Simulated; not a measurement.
# SnPbSe2: how the settings move a single-point run

Aim: see which settings change the result for SnPbSe2, by how much, and at what cost. The cell is built on a prototype (ordering on rocksalt) and needn't be the phase found in nature.

Program: an electronic-structure code. Level of theory: reference: DFT, r2SCAN, plane waves, PAW. These are calculated values, not measurements.

1 further run of the same task is left out (for a known fault of the program).

### Step 1. The starting structure

The structure is trigonal, space group R-3m (No. 166). The conventional cell has a = 4.313 Å, b = 4.313 Å, c = 21.142 Å, α = 90.00°, β = 90.00°, γ = 120.00°. Sn (site symmetry -3m) has 6 Se at 3.02 Å as nearest neighbours. Pb (site symmetry -3m) has 6 Se at 3.08 Å as nearest neighbours. Se (site symmetry 3m) is surrounded by 3 Sn at 3.02 Å and 3 Pb at 3.08 Å.

Structure file:

```cif
data_structure
_symmetry_space_group_name_H-M 'P 1'
_symmetry_Int_Tables_number 1
_cell_length_a 7.4744
_cell_length_b 7.4744
_cell_length_c 7.4744
_cell_angle_alpha 33.538
_cell_angle_beta 33.538
_cell_angle_gamma 33.538
_cell_volume 113.53
loop_
_atom_site_label
_atom_site_type_symbol
_atom_site_fract_x
_atom_site_fract_y
_atom_site_fract_z
_atom_site_occupancy
Sn1 Sn 0.00000 0.00000 0.00000 1
Pb1 Pb 0.50000 0.50000 0.50000 1
Se1 Se 0.25267 0.25267 0.25267 1
Se2 Se 0.74733 0.74733 0.74733 1
```

### Step 2. Reference

input.yaml

```yaml
crystal:
  lattice:
    - [2.1564975612, 1.2450544474, 7.0474587459]
    - [-2.1564975612, 1.2450544474, 7.0474587459]
    - [0.0, -2.4901088949, 7.0474587459]
  atoms:
    - { symbol: Sn, position: [1.0, 0.0, 0.0] }
    - { symbol: Pb, position: [0.5, 0.5, 0.5] }
    - { symbol: Se, position: [0.2526657272, 0.2526657272, 0.2526657272] }
    - { symbol: Se, position: [0.7473342728, 0.7473342728, 0.7473342728] }
kpoints:
  mp_grid: { grid: [6, 6, 6] }
hamiltonian:
  xc: r2scan
scf:
  occupations: { method: fermi_dirac, width: 0.02 }
  n_extra_bands: 5
output:
  forces: true
  stress: true
  eigenvalues: true
```

Started as:

```
$ dft run input.yaml --threads 4 --pin off --max-ram 3686MiB --backend cpu --events-out ev --progress --plain --runs-dir out
```

Excerpt of the output:

```text
[...]
Basis set: ecut = 500 eV, 2917 PW (Γ), FFT grids on a1−a3, a2−a3, a3, exchange–correlation on 128×128×240 points (64 copies of the dense FFT grid, shifted against one another)
[...]
k-points: 32 of 216
[...]
SCF iter   1: F=—  HF=-28917.895208 eV  |F-HF|=—  |Δ(HF+E_count)|=         —  Δρ=5.45e-3  dr2=4.12e-2  dr2_τ=5.57e-3  ethr=1.77e-3  ⟨swp⟩=8.2  Hψ=4877  notcnv=0
preconditioner: auto → Resta (q_TF=auto, 2.453 Å⁻¹)  ε∞=3.2  [insulator: Δε(μ)=0.105 eV  Ē_g=12.854 eV  σ=0.020 eV  W_gap=0.86  n_scr=28 (ndim 8)  ℏωp=19.1 eV  f_vac=0.019  D(μ)=0.21/eV (n_scr^D=0)  ε∞_Penn≈3.2]
SCF iter   2: F=—  HF=-28917.899692 eV  |F-HF|=—  |Δ(HF+E_count)|=   4.48e-3  Δρ=2.33e-3  dr2=7.35e-3  dr2_τ=2.82e-4  ethr=6.87e-5  ⟨swp⟩=3.0  Hψ=2471  notcnv=0  defer=28
[...]
SCF iter   6: F=—  HF=-28917.899398 eV  |F-HF|=—  |Δ(HF+E_count)|=   1.28e-6  Δρ=1.39e-5  dr2=1.82e-7  dr2_τ=6.10e-9  ethr=7.42e-9  ⟨swp⟩=2.1  Hψ=1453  notcnv=0  defer=28
SCF iter   7: F=-28917.899398 eV  HF=-28917.899398 eV  |F-HF|=4.30e-9  |Δ(HF+E_count)|=   1.42e-7  Δρ=3.60e-6  dr2=1.55e-8  dr2_τ=4.88e-10  ethr=1.67e-10  ⟨swp⟩=9.1  Hψ=4905  notcnv=0
[...]
SCF converged after 7 iterations
Free energy (F): -28917.899398 eV
[...]
E sigma→0 (E₀):  -28917.899196 eV
[...]
Fermi energy:    9.080033 eV
[...]
  P = ⅓ Tr σ = -0.0061 GPa (-0.061 kbar)
[...]
```

It took 4.8 s on 4 threads of Arm Neoverse V2, shared host; peak memory 0.75 GiB.

### Step 3. Changed: occupations.width 0.001

Edit input.yaml of step 2 so:

```diff
@@ -15,3 +15,3 @@
 scf:
-  occupations: { method: fermi_dirac, width: 0.02 }
+  occupations: { method: fermi_dirac, width: 0.001 }
   n_extra_bands: 5
```

Started as:

```
$ dft run input.yaml --threads 4 --pin off --max-ram 3686MiB --backend cpu --events-out ev --progress --plain --runs-dir out
```

The program printed, cut to the lines that bear on the results:

```text
Warning: RAYON_NUM_THREADS=4 ignored (pool sized by the plan → 4); use --threads N
[...]
scf.n_extra_bands = 5 over 30 filled bands (N_el = 60.0): the run solves 35 bands
[...]
Pseudopotentials: kind: paw
Pseudopotential: Sn, paw, valence charge 14, recommended cutoff 500 eV (meta_gga), Sn.paw
Pseudopotential: Pb, paw, valence charge 14, recommended cutoff 500 eV (meta_gga), Pb.paw
Pseudopotential: Se, paw, valence charge 16, recommended cutoff 500 eV (meta_gga), Se.paw
Functional definition: r2SCAN
[...]
Crystal: 4 atoms, lattice volume = 113.533 Å³
Basis set: ecut = 500 eV, 2917 PW (Γ), FFT grids on a1−a3, a2−a3, a3, exchange–correlation on 128×128×240 points (64 copies of the dense FFT grid, shifted against one another)
Bands: 35, of which v1, the nominal top of the filled ones, is band 30 counted from 1 (29 counted from 0)
Symmetry: 12 space group operations
Space group: R-3m (ITA 166), of the structure as read, at distance tolerance 4.8e-5 Å
k-points: 32 of 216
[...]
SCF iter   1: F=—  HF=-28917.895113 eV  |F-HF|=—  |Δ(HF+E_count)|=         —  Δρ=5.46e-3  dr2=4.15e-2  dr2_τ=5.60e-3  ethr=1.77e-3  ⟨swp⟩=8.3  Hψ=4892  notcnv=0
[...]
SCF iter   7: F=-28917.899276 eV  HF=-28917.899276 eV  |F-HF|=3.63e-9  |Δ(HF+E_count)|=   1.37e-7  Δρ=3.51e-6  dr2=1.47e-8  dr2_τ=4.43e-10  ethr=1.67e-10  ⟨swp⟩=9.3  Hψ=4863  notcnv=0
[...]
SCF converged after 7 iterations
Free energy (F): -28917.899276 eV
[...]
E sigma→0 (E₀):  -28917.899276 eV
Fermi energy:    9.082152 eV
[...]
--- Forces (eV/Å), atoms counted from 1 ---
  atom   1  Sn    -0.00000000    -0.00000000    -0.00000000
  atom   2  Pb    -0.00000000     0.00000000    -0.00000000
  atom   3  Se    -0.00000000     0.00000000    -0.00332785
  atom   4  Se     0.00000000    -0.00000000     0.00332785
[...]
--- Stress (GPa, compression-positive) ---
        0.006969       0.000000       0.000000
        0.000000       0.006969      -0.000000
        0.000000      -0.000000       0.015725
  P = ⅓ Tr σ = 0.0099 GPa (0.099 kbar)
--- Band table (eV; the first three rows and the last of 32) ---
[...]
```

Run time: 5.1 s. Hardware: 4 threads of Arm Neoverse V2, shared host; peak memory 0.75 GiB.

Changing the smearing leaves the energy as it was (0.0 meV/atom).

### Step 4. Changed: occupations.method cold, occupations.width 0.5

Edit input.yaml of step 2 so:

```diff
@@ -15,3 +15,3 @@
 scf:
-  occupations: { method: fermi_dirac, width: 0.02 }
+  occupations: { method: cold, width: 0.5 }
   n_extra_bands: 5
```

Started as:

```
$ dft run input.yaml --threads 4 --pin off --max-ram 3686MiB --backend cpu --events-out ev --progress --plain --runs-dir out
```

The program printed, cut to the lines that bear on the results:

```text
Warning: RAYON_NUM_THREADS=4 ignored (pool sized by the plan → 4); use --threads N
[...]
scf.n_extra_bands = 5 over 30 filled bands (N_el = 60.0): the run solves 35 bands
[...]
[... 5 set-up lines as earlier in the session ...]
[...]
Crystal: 4 atoms, lattice volume = 113.533 Å³
Basis set: ecut = 500 eV, 2917 PW (Γ), FFT grids on a1−a3, a2−a3, a3, exchange–correlation on 128×128×240 points (64 copies of the dense FFT grid, shifted against one another)
Bands: 35, of which v1, the nominal top of the filled ones, is band 30 counted from 1 (29 counted from 0)
[... 1 set-up line as earlier in the session ...]
[...]
Free energy (F): -28917.872256 eV
[...]
E sigma→0 (E₀):  -28917.900671 eV
Entropy (-TS):   0.085246 eV (21.311 meV/atom)
Fermi energy:    8.742366 eV
Step filling:    the computed levels leave a gap of 0.0921 eV = 0.2 smearing widths at the electron count; against every level under it full and every level over it empty, smearing changes F+E_penalty+E_count by +27.023 meV and its σ→0 estimate by -1.393 meV
[...]
--- Forces (eV/Å), atoms counted from 1 ---
  atom   1  Sn    -0.00000000    -0.00000000    -0.00000000
  atom   2  Pb    -0.00000000     0.00000000    -0.00000000
  atom   3  Se    -0.00000000     0.00000000    -0.02596335
  atom   4  Se     0.00000000    -0.00000000     0.02596335
[...]
--- Stress (GPa, compression-positive) ---
       -0.289176       0.000000       0.000000
        0.000000      -0.289176      -0.000000
        0.000000      -0.000000      -0.046203
  P = ⅓ Tr σ = -0.2082 GPa (-2.082 kbar)
--- Band table (eV; the first three rows and the last of 32) ---
[...]
```

Run time: 5.2 s. Hardware: 4 threads of Arm Neoverse V2, shared host; peak memory 0.75 GiB.

Changing the smearing moves the energy by -0.4 meV/atom (σ→0 values), and the largest force goes from 0.00 to 0.03 eV/Å. Cost: 8 SCF cycles against 7.

### Step 5. Changing settings: ecutwfc 300

Edit input.yaml of step 2 so:

```diff
@@ -21 +21,3 @@
   eigenvalues: true
+basis:
+  ecutwfc: 300
```

Started as:

```
$ dft run input.yaml --threads 4 --pin off --max-ram 3686MiB --backend cpu --events-out ev --progress --plain --runs-dir out
```

The program printed, cut to the lines that bear on the results:

```text
Warning: basis.ecutwfc = 300 eV is below the records' recommended 500 eV, and the density's cutoff is lower with it unless basis.ecutrho_ratio is high enough to keep the records' density cutoff: compare with a run at a higher cutoff
Warning: RAYON_NUM_THREADS=4 ignored (pool sized by the plan → 4); use --threads N
[...]
scf.n_extra_bands = 5 over 30 filled bands (N_el = 60.0): the run solves 35 bands
[...]
[... 5 set-up lines as earlier in the session ...]
[...]
Crystal: 4 atoms, lattice volume = 113.533 Å³
Basis set: ecut = 300 eV, 1297 PW (Γ), FFT grids on a1−a3, a2−a3, a3, exchange–correlation on 100×100×180 points (64 copies of the dense FFT grid, shifted against one another)
[...]
[... 1 set-up line as earlier in the session ...]
k-points: 32 of 216
[...]
SCF iter   1: F=—  HF=-28917.737068 eV  |F-HF|=—  |Δ(HF+E_count)|=         —  Δρ=4.68e-3  dr2=3.82e-2  dr2_τ=5.45e-3  ethr=1.77e-3  ⟨swp⟩=7.8  Hψ=4922  notcnv=0
[...]
SCF iter   7: F=-28917.746911 eV  HF=-28917.746911 eV  |F-HF|=5.45e-9  |Δ(HF+E_count)|=   7.45e-8  Δρ=3.41e-6  dr2=1.99e-8  dr2_τ=3.06e-10  ethr=1.67e-10  ⟨swp⟩=7.8  Hψ=4349  notcnv=0
[...]
SCF converged after 7 iterations
Free energy (F): -28917.746911 eV
[...]
E sigma→0 (E₀):  -28917.746725 eV
Entropy (-TS):   -0.000373 eV (-0.093 meV/atom)
Fermi energy:    9.079226 eV
[...]
--- Forces (eV/Å), atoms counted from 1 ---
  atom   1  Sn    -0.00000000     0.00000000    -0.00000000
  atom   2  Pb    -0.00000000     0.00000000    -0.00000000
  atom   3  Se    -0.00000000     0.00000000    -0.00816571
  atom   4  Se     0.00000000    -0.00000000     0.00816571
[...]
--- Stress (GPa, compression-positive) ---
        0.061215       0.000000       0.000000
        0.000000       0.061215       0.000000
        0.000000       0.000000       0.055244
  P = ⅓ Tr σ = 0.0592 GPa (0.592 kbar)
--- Band table (eV; the first three rows and the last of 32) ---
[...]
```

Wall time 2.3 s (4 threads of Arm Neoverse V2, shared host); peak memory 0.53 GiB.

Changing the cutoff moves the energy by +38.1 meV/atom. The lower cutoff gives the higher energy: the smaller basis describes the state less well. The log warns that the cutoff is under what these potentials recommend, so the shift is basis error. Cost: 2.3 s against 4.8 s.

### Step 6. Changing settings: n_extra_bands 24

Edit input.yaml of step 2 so:

```diff
@@ -16,3 +16,3 @@
   occupations: { method: fermi_dirac, width: 0.02 }
-  n_extra_bands: 5
+  n_extra_bands: 24
 output:
```

Started as:

```
$ dft run input.yaml --threads 4 --pin off --max-ram 3686MiB --backend cpu --events-out ev --progress --plain --runs-dir out
```

The program printed, cut to the lines that bear on the results:

```text
Warning: RAYON_NUM_THREADS=4 ignored (pool sized by the plan → 4); use --threads N
[...]
scf.n_extra_bands = 24 over 30 filled bands (N_el = 60.0): the run solves 54 bands
[...]
[... 5 set-up lines as earlier in the session ...]
[...]
Crystal: 4 atoms, lattice volume = 113.533 Å³
Basis set: ecut = 500 eV, 2917 PW (Γ), FFT grids on a1−a3, a2−a3, a3, exchange–correlation on 128×128×240 points (64 copies of the dense FFT grid, shifted against one another)
Bands: 54, of which v1, the nominal top of the filled ones, is band 30 counted from 1 (29 counted from 0)
[... 1 set-up line as earlier in the session ...]
[...]
SCF iter   1: F=—  HF=-28917.895617 eV  |F-HF|=—  |Δ(HF+E_count)|=         —  Δρ=5.51e-3  dr2=4.25e-2  dr2_τ=5.66e-3  ethr=1.77e-3  ⟨swp⟩=6.5  Hψ=8004  notcnv=0  defer=382
[...]
SCF iter   8: F=-28917.899398 eV  HF=-28917.899398 eV  |F-HF|=5.13e-10  |Δ(HF+E_count)|=   2.32e-8  Δρ=1.49e-6  dr2=1.87e-9  dr2_τ=3.87e-11  ethr=1.67e-10  ⟨swp⟩=4.1  Hψ=4236  notcnv=0
[...]
SCF converged after 8 iterations
Free energy (F): -28917.899398 eV
[...]
E sigma→0 (E₀):  -28917.899196 eV
Entropy (-TS):   -0.000404 eV (-0.101 meV/atom)
Fermi energy:    9.080033 eV
[...]
--- Forces (eV/Å), atoms counted from 1 ---
  atom   1  Sn    -0.00000000     0.00000000     0.00000000
  atom   2  Pb    -0.00000000     0.00000000     0.00000000
  atom   3  Se    -0.00000000     0.00000000    -0.00273716
  atom   4  Se     0.00000000    -0.00000000     0.00273716
[...]
--- Stress (GPa, compression-positive) ---
       -0.007461       0.000000       0.000000
        0.000000      -0.007461      -0.000000
        0.000000      -0.000000      -0.003117
  P = ⅓ Tr σ = -0.0060 GPa (-0.060 kbar)
--- Band table (eV; the first three rows and the last of 32) ---
[...]
```

Wall time 7.1 s (4 threads of Arm Neoverse V2, shared host); peak memory 0.81 GiB.

Same state: the changed band count leaves the energy within 0.5 meV/atom. Cost: 8 SCF cycles against 7, 7.1 s against 4.8 s.

### Step 7. Changing settings: ecutrho_ratio 8

Edit input.yaml of step 2 so:

```diff
@@ -17,2 +17,3 @@
   n_extra_bands: 5
+  max_iter: 96
 output:
@@ -21 +22,3 @@
   eigenvalues: true
+basis:
+  ecutrho_ratio: 8
```

Started as:

```
$ dft run input.yaml --threads 4 --pin off --max-ram 3686MiB --backend cpu --events-out ev --progress --plain --runs-dir out
```

The program printed, cut to the lines that bear on the results:

```text
Warning: RAYON_NUM_THREADS=4 ignored (pool sized by the plan → 4); use --threads N
[...]
scf.n_extra_bands = 5 over 30 filled bands (N_el = 60.0): the run solves 35 bands
[...]
[... 5 set-up lines as earlier in the session ...]
[...]
Crystal: 4 atoms, lattice volume = 113.533 Å³
Basis set: ecut = 500 eV, 2917 PW (Γ), FFT grids on a1−a3, a2−a3, a3, exchange–correlation on 180×180×320 points (64 copies of the dense FFT grid, shifted against one another)
Bands: 35, of which v1, the nominal top of the filled ones, is band 30 counted from 1 (29 counted from 0)
[... 1 set-up line as earlier in the session ...]
[...]
SCF iter   1: F=—  HF=-28917.895311 eV  |F-HF|=—  |Δ(HF+E_count)|=         —  Δρ=5.45e-3  dr2=4.12e-2  dr2_τ=5.57e-3  ethr=1.77e-3  ⟨swp⟩=8.3  Hψ=4883  notcnv=0
[...]
SCF iter   7: F=-28917.899527 eV  HF=-28917.899527 eV  |F-HF|=4.29e-9  |Δ(HF+E_count)|=   1.41e-7  Δρ=3.61e-6  dr2=1.55e-8  dr2_τ=4.86e-10  ethr=1.67e-10  ⟨swp⟩=9.1  Hψ=4923  notcnv=0
[...]
SCF converged after 7 iterations
Free energy (F): -28917.899527 eV
[...]
E sigma→0 (E₀):  -28917.899325 eV
Entropy (-TS):   -0.000404 eV (-0.101 meV/atom)
Fermi energy:    9.080039 eV
[...]
--- Forces (eV/Å), atoms counted from 1 ---
  atom   1  Sn    -0.00000000     0.00000000     0.00000000
  atom   2  Pb    -0.00000000     0.00000000     0.00000000
  atom   3  Se    -0.00000000     0.00000000    -0.00274311
  atom   4  Se     0.00000000    -0.00000000     0.00274311
[...]
--- Stress (GPa, compression-positive) ---
       -0.007552       0.000000       0.000000
        0.000000      -0.007552      -0.000000
        0.000000      -0.000000      -0.003219
  P = ⅓ Tr σ = -0.0061 GPa (-0.061 kbar)
--- Band table (eV; the first three rows and the last of 32) ---
[...]
```

Wall time 5.2 s (4 threads of Arm Neoverse V2, shared host); peak memory 1.3 GiB.

Changing the numerical grids leaves the energy as it was (0.0 meV/atom).

### Step 8. All runs together

| run | ending | energy change | pressure (GPa) | gap (eV) | force (eV/Å) | cycles | time |
| --- | --- | --- | --- | --- | --- | --- | --- |
| reference | converged | 0 | 0.0 | 0.09 | 0.00 | 7 | 4.8 s |
| 1: occupations.width 0.001 | converged | 0.0 meV/atom (σ→0) | 0.0 | 0.09 | 0.00 | 7 | 5.1 s |
| 2: occupations.method cold, occupations.width 0.5 | converged | -0.4 meV/atom (σ→0) | -0.2 | 0.09 | 0.03 | 8 | 5.2 s |
| 3: ecutwfc 300 | converged | +38.1 meV/atom | 0.1 | 0.10 | 0.01 | 7 | 2.3 s |
| 4: n_extra_bands 24 | converged | 0.0 meV/atom | 0.0 | 0.09 | 0.00 | 8 | 7.1 s |
| 5: ecutrho_ratio 8 | converged | 0.0 meV/atom | 0.0 | 0.09 | 0.00 | 7 | 5.2 s |

Residual by cycle in the longest SCF loop of each run; runs are numbered as in the table. The quantity is the density residual dr2, in eV.

| cycle | reference | run 1 | run 2 | run 3 | run 4 | run 5 |
| --- | --- | --- | --- | --- | --- | --- |
| 1 | 0.0412 | 0.0415 | 0.0461 | 0.0382 | 0.0425 | 0.0412 |
| 2 | 0.00735 | 0.00744 | 0.012 | 0.00864 | 0.00415 | 0.00735 |
| 3 | 6.9e-4 | 7.0e-4 | 0.00333 | 1.5e-4 | 5.5e-4 | 6.9e-4 |
| 4 | 5.0e-5 | 5.1e-5 | 1.2e-4 | 2.7e-5 | 3.8e-5 | 5.0e-5 |
| 5 | 4.4e-6 | 4.3e-6 | 2.1e-5 | 3.6e-6 | 3.5e-6 | 4.5e-6 |
| 6 | 1.8e-7 | 1.7e-7 | 2.3e-6 | 1.1e-7 | 3.6e-7 | 1.8e-7 |
| 7 | 1.5e-8 | 1.5e-8 | 4.6e-7 | 2.0e-8 | 1.2e-7 | 1.5e-8 |
| 8 | - | - | 3.0e-8 | - | 1.9e-9 | - |

Run 3 ran under the cutoff that the potentials recommend, as the log warns, so basis error is mixed into its values, and swamps them where the cutoff is far short. Of the variants the dearest is «n_extra_bands 24» (7.1 s), the cheapest «ecutwfc 300» (2.3 s), on a shared host. The gap of the reference lacks spin-orbit coupling, though the cell holds Pb.
